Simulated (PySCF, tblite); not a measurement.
# C3BrF3O: geometry, infrared bands, NMR shifts and spin-spin couplings

What infrared bands, NMR shifts and spin-spin couplings should C3BrF3O (`O=C(Br)C(F)=C(F)F`) show?

Computed with tblite 0.8.0 and PySCF 2.14.0, with density-fitted response routines of our own, on a single molecule in the gas phase. Atoms are numbered from 0 throughout.

## Step 1: The molecule as given

8 atoms, charge 0, multiplicity 1; geometry from: force field or distance geometry start.

Bonds of the start (Å): O0–C1 1.24, C1–Br2 1.92, C1–C3 1.47, C3–F4 1.37, C3–C5 1.34, C5–F6 1.35, C5–F7 1.37.

## Step 2: Geometry optimisation with GFN2-xTB

The job: settings as JSON, then the geometry in Å.

```
{"job": {"kind": "relax", "xc": "GFN2-xTB", "basis": "xTB"}, "charge": 0, "multiplicity": 1}
O      1.518800     0.658200    -1.026900
C      1.193700     0.059800     0.007000
Br     2.597700    -0.529300     1.184400
C     -0.204000    -0.222700     0.377300
F     -0.466600    -0.896800     1.545300
C     -1.203200     0.167800    -0.419700
F     -2.498300    -0.074600    -0.111600
F     -0.929100     0.846900    -1.580400
```

The run is started by

```bash
> OMP_NUM_THREADS=1 python probes_run.py task.json out
```

The driver reads the jobs from task.json and runs them one after another.

Standard output:

```text
step      E/eV     max force
  0    -780.91191    3.532
  1    -781.03118    4.752
  2    -781.18927    1.110
  3    -781.22520    0.832
  4    -781.24838    0.416
  5    -781.25636    0.262
  6    -781.26486    0.223
  7    -781.26840    0.210
  8    -781.27392    0.264
  9    -781.27967    0.305
 10    -781.28517    0.269
 11    -781.28853    0.180
 12    -781.29024    0.138
 13    -781.29146    0.139
 14    -781.29274    0.126
 15    -781.29360    0.084
 16    -781.29424    0.083
 17    -781.29477    0.092
 18    -781.29525    0.101
 19    -781.29564    0.067
 20    -781.29591    0.074
 21    -781.29605    0.053
 22    -781.29610    0.018
 23    -781.29612    0.011
 24    -781.29612    0.010
```

Step by step:

| step | energy from step 0 (eV) | largest force (eV/Å) |
| --- | --- | --- |
| 0 | 0.0000 | 3.5316 |
| 1 | -0.1193 | 4.7521 |
| 2 | -0.2774 | 1.1095 |
| 3 | -0.3133 | 0.8319 |
| 4 | -0.3365 | 0.4165 |
| 5 | -0.3444 | 0.2622 |
| 6 | -0.3529 | 0.2229 |
| 7 | -0.3565 | 0.2101 |
| 8 | -0.3620 | 0.2642 |
| 9 | -0.3678 | 0.3054 |
| 10 | -0.3733 | 0.2689 |
| 11 | -0.3766 | 0.1798 |
| 12 | -0.3783 | 0.1381 |
| 13 | -0.3795 | 0.1389 |
| 14 | -0.3808 | 0.1257 |
| 15 | -0.3817 | 0.0842 |
| 16 | -0.3823 | 0.0832 |
| 17 | -0.3829 | 0.0916 |
| 18 | -0.3833 | 0.1008 |
| 19 | -0.3837 | 0.0666 |
| 20 | -0.3840 | 0.0741 |
| 21 | -0.3841 | 0.0534 |
| 22 | -0.3842 | 0.0181 |
| 23 | -0.3842 | 0.0110 |
| 24 | -0.3842 | 0.0097 |

Close pairs (by a distance rule), those that changed most:

| bond | before (Å) | after (Å) | change (Å) |
| --- | --- | --- | --- |
| C5–F7 | 1.372 | 1.307 | -0.065 |
| O0–C1 | 1.238 | 1.185 | -0.053 |
| C5–F6 | 1.353 | 1.311 | -0.042 |
| C3–F4 | 1.374 | 1.336 | -0.038 |
| C1–Br2 | 1.925 | 1.936 | +0.011 |
| C3–C5 | 1.336 | 1.344 | +0.008 |
| C1–C3 | 1.473 | 1.467 | -0.007 |

The final coordinates are the input of the step that follows.

## Step 3: Harmonic vibrations with GFN2-xTB

The job: settings as JSON, then the geometry in Å.

```
{"job": {"kind": "ir", "xc": "GFN2-xTB", "basis": "xTB"}, "charge": 0, "multiplicity": 1}
O      1.607613     0.654040    -1.007663
C      1.232670     0.086335    -0.036980
Br     2.485823    -0.586367     1.276258
C     -0.156675    -0.199332     0.336481
F     -0.380869    -0.855995     1.477851
C     -1.208126     0.168934    -0.415241
F     -2.459260    -0.072468    -0.107084
F     -1.112120     0.814266    -1.548188
```

Standard output:

```text
mode    cm-1     km/mol
  1      39.9      0.01
  2     118.4      1.41
  3     129.4      0.88
  4     187.4      2.53
  5     285.2      2.44
  6     327.3     26.85
  7     344.4      4.79
  8     430.7      0.97
  9     503.1     10.70
 10     507.5     17.17
 11     602.4     18.43
 12     642.7     41.30
 13     784.8    198.84
 14    1099.6     26.31
 15    1241.9    253.36
 16    1256.8    205.45
 17    1679.2    465.09
 18    1806.8    355.53
```

Hardware: 1 thread of Arm Neoverse V1, shared host.

Which atoms move in the most intense modes:

| cm⁻¹ | km/mol | atoms |
| --- | --- | --- |
| 327 | 26.9 | C3 46 %, F4 19 %, C1 13 % |
| 643 | 41.3 | F4 34 %, C1 21 %, F7 15 %, O0 15 % |
| 785 | 198.8 | C1 52 %, F6 19 %, F7 13 % |
| 1100 | 26.3 | C3 38 %, C5 18 %, F6 16 %, C1 13 % |
| 1242 | 253.4 | C3 71 %, F4 17 % |
| 1257 | 205.4 | C5 72 %, F7 16 %, F6 11 % |
| 1679 | 465.1 | C5 53 %, C3 39 % |
| 1807 | 355.5 | C1 57 %, O0 39 % |

## Step 4: Shielding tensors: PBE0/pcSseg-1

Settings changed since step 3:

```diff
@@ -1,2 +1,2 @@
-{"job": {"kind": "ir", "xc": "GFN2-xTB", "basis": "xTB"}, "charge": 0, "multiplicity": 1}
+{"job": {"kind": "nmr", "xc": "PBE0", "basis": "pcSseg-1"}, "charge": 0, "multiplicity": 1}
 O      1.607613     0.654040    -1.007663
```

With the program's defaults for keys left out, this is: GIAO PBE0/pcSseg-1 NMR shielding, non-relativistic, gas phase.

Standard output:

```text
coarse grid: 43952 points
cycle   1  E = -3061.8274285471  dE =  4.075e-01  |g| = 1.295e+00  |ddm| = 2.998e+00
cycle   2  E = -3060.8952586148  dE =  9.322e-01  |g| = 2.469e+00  |ddm| = 2.649e+00
cycle   3  E = -3062.0342976934  dE = -1.139e+00  |g| = 4.411e-01  |ddm| = 2.236e+00
cycle   4  E = -3062.0642409850  dE = -2.994e-02  |g| = 2.261e-01  |ddm| = 5.459e-01
cycle   5  E = -3062.0734754161  dE = -9.234e-03  |g| = 4.942e-02  |ddm| = 1.991e-01
cycle   6  E = -3062.0737514770  dE = -2.761e-04  |g| = 1.155e-02  |ddm| = 3.551e-02
cycle   7  E = -3062.0737718003  dE = -2.032e-05  |g| = 4.650e-03  |ddm| = 1.036e-02
cycle   8  E = -3062.0737749861  dE = -3.186e-06  |g| = 1.003e-03  |ddm| = 3.627e-03
final grid: 92720 points
cycle   9  E = -3062.0737510098  dE =  4.315e-07  |g| = 1.904e-03  |ddm| = 2.632e-03
cycle  10  E = -3062.0737486151  dE =  2.395e-06  |g| = 4.058e-03  |ddm| = 4.604e-03
cycle  11  E = -3062.0737516760  dE = -3.061e-06  |g| = 2.689e-04  |ddm| = 3.184e-03
cycle  12  E = -3062.0737516882  dE = -1.213e-08  |g| = 5.303e-05  |ddm| = 2.151e-04
cycle  13  E = -3062.0737516886  dE = -4.229e-10  |g| = 6.800e-06  |ddm| = 4.065e-05
converged SCF energy = -3062.0737516886

GIAO shielding tensors (ppm)
atom      isotropic    diamagn.    paramagn.     s11        s22        s33       span
  0 O     -269.311     397.606    -666.916   -740.000   -324.034    256.102    996.101
  1 C        9.412     245.551    -236.139    -80.657     45.929     62.964    143.621
  2 Br    1577.089    3121.502   -1544.413    635.073   1413.723   2682.472   2047.399
  3 C       56.925     252.089    -195.164     19.393     54.687     96.696     77.303
  4 F      350.748     470.580    -119.832    311.992    342.049    398.204     86.212
  5 C       16.683     247.995    -231.313    -38.710     31.764     56.995     95.705
  6 F      245.796     469.604    -223.808    206.807    256.826    273.755     66.948
  7 F      253.989     471.887    -217.898    212.976    272.921    276.072     63.096
```

Wall time 20 s (1 thread of Arm Neoverse V1, shared host); peak memory 0.81 GiB.

The references, computed at this level on geometries of the same kind, shield at (ppm): 13C TMS 186.9, 19F CFCl3 170.9, 17O H2O 336.1, 79Br HBr 2622. Their shielding less the atom's gives the shift. The references are single molecules in the gas phase, so shifts against H2O, NH3, PH3, H3PO4 or CFCl3 are not on the usual liquid scales and can be off by tens of ppm.

| atoms | environment | σ (ppm) | δ (ppm) | δ scaled to CDCl3 |
| --- | --- | --- | --- | --- |
| C1 | carbonyl carbon | 9.4 | 177.5 | 156.5 |
| C5 | β carbon of a C=C–C=O unit | 16.7 | 170.2 | 164.2 |
| C3 | α carbon of a C=C–C=O unit | 56.9 | 130.0 | 125.0 |
| O0 | carbonyl oxygen | -269.3 | 605.4 | – |
| Br2 | bromine bonded to C | 1577 | 1045 | – |
| F6 | vinylic fluorine | 245.8 | -74.8 | – |
| F7 | vinylic fluorine | 254.0 | -83.0 | – |
| F4 | vinylic fluorine | 350.7 | -179.8 | – |

The scaled column applies a straight-line fit of computed shieldings to shifts measured in CDCl3, with any fitted terms for Cl, Br or S neighbours, and one for carbons that bear F (root-mean-square error 0.16 ppm for H, 1.9 ppm for C).

Charges from the same density, by scheme (e):

| atoms | Mulliken | IAO | Hirshfeld | ESP fit |
| --- | --- | --- | --- | --- |
| O0 | -0.28 | -0.33 | -0.19 | -0.30 |
| C1 | 0.23 | 0.29 | 0.14 | 0.23 |
| Br2 | -0.09 | -0.02 | -0.04 | -0.04 |
| C3 | 0.13 | 0.13 | 0.02 | 0.07 |
| F4 | -0.24 | -0.24 | -0.07 | -0.17 |
| C5 | 0.64 | 0.58 | 0.20 | 0.43 |
| F6 | -0.20 | -0.20 | -0.04 | -0.12 |
| F7 | -0.19 | -0.20 | -0.03 | -0.11 |

Mayer bond orders: O0–C1 2.05, C1–Br2 1.01, C1–C3 0.88, C3–F4 0.98, C3–C5 1.63, C5–F6 1.05, C5–F7 1.07.

## Step 5: Spin-spin couplings: B3LYP/pcSseg-1+pcJ-1

Settings changed since step 4:

```diff
@@ -1,2 +1,2 @@
-{"job": {"kind": "nmr", "xc": "PBE0", "basis": "pcSseg-1"}, "charge": 0, "multiplicity": 1}
+{"job": {"kind": "j", "xc": "B3LYP", "basis": "pcJ-1"}, "charge": 0, "multiplicity": 1}
 O      1.607613     0.654040    -1.007663
```

Method: B3LYP/pcJ-1 Br:pcSseg-1 indirect spin-spin coupling, non-relativistic, gas phase.

Standard output:

```text
coarse grid: 43952 points
cycle   1  E = -3062.6722853059  dE =  3.635e-01  |g| = 1.372e+00  |ddm| = 3.022e+00
cycle   2  E = -3061.4045628583  dE =  1.268e+00  |g| = 2.812e+00  |ddm| = 2.842e+00
cycle   3  E = -3062.8786053433  dE = -1.474e+00  |g| = 5.267e-01  |ddm| = 2.492e+00
cycle   4  E = -3062.9206688177  dE = -4.206e-02  |g| = 2.862e-01  |ddm| = 6.524e-01
cycle   5  E = -3062.9349440494  dE = -1.428e-02  |g| = 6.417e-02  |ddm| = 2.408e-01
cycle   6  E = -3062.9353905766  dE = -4.465e-04  |g| = 1.723e-02  |ddm| = 4.306e-02
cycle   7  E = -3062.9354335820  dE = -4.301e-05  |g| = 6.349e-03  |ddm| = 1.333e-02
cycle   8  E = -3062.9354392249  dE = -5.643e-06  |g| = 1.421e-03  |ddm| = 4.150e-03
final grid: 92720 points
cycle   9  E = -3062.9353652054  dE =  1.135e-06  |g| = 2.875e-03  |ddm| = 3.735e-03
cycle  10  E = -3062.9353585266  dE =  6.679e-06  |g| = 6.641e-03  |ddm| = 7.488e-03
cycle  11  E = -3062.9353667279  dE = -8.201e-06  |g| = 4.835e-04  |ddm| = 5.224e-03
cycle  12  E = -3062.9353667679  dE = -3.997e-08  |g| = 9.852e-05  |ddm| = 3.635e-04
cycle  13  E = -3062.9353667692  dE = -1.289e-09  |g| = 9.347e-06  |ddm| = 6.185e-05
cycle  14  E = -3062.9353667692  dE = -3.638e-12  |g| = 8.207e-06  |ddm| = 1.498e-05
converged SCF energy = -3062.9353667692

Indirect spin-spin couplings (Hz)
  i      j    bonds     total        FC       PSO       DSO        SD
  0 O    1 C    1     25.808    16.152    13.423    -0.142    -3.625
  0 O    3 C    2      0.570    -0.934     0.665    -0.011     0.849
  0 O    4 F    3     11.803     6.152     2.451     0.216     2.985
  0 O    5 C    3     -3.048    -0.274     0.069    -0.022    -2.819
  0 O    6 F    4    -11.712    -0.985    -2.154     0.161    -8.733
  0 O    7 F    4    -29.329    -7.442   -11.005    -0.139   -10.744
  1 C    3 C    1    105.881   107.861    -2.997     0.508     0.510
  1 C    4 F    2     38.616    42.397    -4.927     0.328     0.817
  1 C    5 C    2     14.167    14.397     0.020     0.132    -0.381
  1 C    6 F    3      4.174     0.112     3.658    -0.181     0.585
  1 C    7 F    3     -9.719    -7.373    -1.914     0.219    -0.651
  3 C    4 F    1   -316.137  -323.233     2.236     1.233     3.628
  3 C    5 C    1    151.098   153.752    -8.060     0.493     4.914
  3 C    6 F    2     14.409    25.582   -23.431    -0.007    12.264
  3 C    7 F    2     30.159    30.977   -14.387     0.056    13.513
  4 F    5 C    2     44.492    39.410   -11.357     0.182    16.257
  4 F    6 F    3     75.720     0.935    21.126     0.227    53.431
  4 F    7 F    3   -153.081   -23.563  -158.566    -1.467    30.515
  5 C    6 F    1   -403.246  -352.832   -41.701     1.163    -9.876
  5 C    7 F    1   -407.825  -356.484   -42.171     1.180   -10.349
  6 F    7 F    2   -138.478    -3.949  -141.773    -0.819     8.062
```

Wall time 82 s (1 thread of Arm Neoverse V1, shared host); peak memory 1 GiB.

Couplings of 1 Hz or more, nine at most for each number of bonds (isotopes 13C, 19F, 17O):

| pair | bonds | J (Hz) | Fermi contact (Hz) | dihedral (°) |
| --- | --- | --- | --- | --- |
| C5–F7 | 1 | -407.8 | -356.5 | – |
| C5–F6 | 1 | -403.2 | -352.8 | – |
| C3–F4 | 1 | -316.1 | -323.2 | – |
| C3–C5 | 1 | 151.1 | 153.8 | – |
| C1–C3 | 1 | 105.9 | 107.9 | – |
| O0–C1 | 1 | 25.8 | 16.2 | – |
| F6–F7 | 2 | -138.5 | -3.9 | – |
| F4–C5 | 2 | 44.5 | 39.4 | – |
| C1–F4 | 2 | 38.6 | 42.4 | – |
| C3–F7 | 2 | 30.2 | 31.0 | – |
| C3–F6 | 2 | 14.4 | 25.6 | – |
| C1–C5 | 2 | 14.2 | 14.4 | – |
| F4–F7 | 3 | -153.1 | -23.6 | 180 |
| F4–F6 | 3 | 75.7 | 0.9 | 0 |
| O0–F4 | 3 | 11.8 | 6.2 | 180 |
| C1–F7 | 3 | -9.7 | -7.4 | 0 |
| C1–F6 | 3 | 4.2 | 0.1 | 180 |
| O0–C5 | 3 | -3.0 | -0.3 | 0 |
| O0–F7 | 4 | -29.3 | -7.4 | – |
| O0–F6 | 4 | -11.7 | -1.0 | – |

The response was solved for the nuclei of C, F, O alone, so couplings that need other nuclei can be missing.

Quadrupole couplings from the field gradients of the same density:

| atom | isotope | eQq/h (MHz) | η |
| --- | --- | --- | --- |
| Br2 | 79Br | 515.4 | 0.29 |
| O0 | 17O | 8.789 | 0.38 |

## Step 6: Outcome

```
                                            quantity                     value
           strongest single infrared mode (GFN2-xTB)     1679 cm⁻¹, 465 km/mol
                        zero-point energy (GFN2-xTB)             17.1 kcal/mol
              13C shifts against TMS (PBE0/pcSseg-1)   177.5, 170.2, 130.0 ppm
              17O shifts against H2O (PBE0/pcSseg-1)                 605.4 ppm
             79Br shifts against HBr (PBE0/pcSseg-1)                  1045 ppm
            19F shifts against CFCl3 (PBE0/pcSseg-1)  -74.8, -83.0, -179.8 ppm
largest coupling of the table (B3LYP/pcSseg-1+pcJ-1)  1J(C,F) C5–F7, -407.8 Hz
```

The optimisation took 24 steps and gained 0.384 eV; among the close pairs (by a distance rule), C5–F7 changed most, from 1.372 to 1.307 Å. All 18 modes are real, so the xTB geometry is a minimum. The strongest single mode, at 1679 cm⁻¹, moves mainly C5 and C3. GFN2-xTB is a fitted tight-binding method: band positions and strengths are rough. Its intensities can rank the bands wrongly. C1 stands next to heavy halogen, whose spin-orbit shielding this run leaves out, so the computed shift lies too far downfield, most of all for carbon beside Br or I. At PBE0/pcSseg-1: Shielding is most anisotropic at Br2 (span 2047 ppm, paramagnetic term -1544 ppm). In the run at B3LYP/pcSseg-1+pcJ-1, the largest coupling of the table is C5–F7, -407.8 Hz, of which the Fermi-contact term gives -356.5 Hz. Density functionals describe couplings to fluorine poorly, F–F couplings above all, so those rows are rough. Spin-orbit coupling is left out, which matters for shieldings and couplings at and beside the heavy atoms.
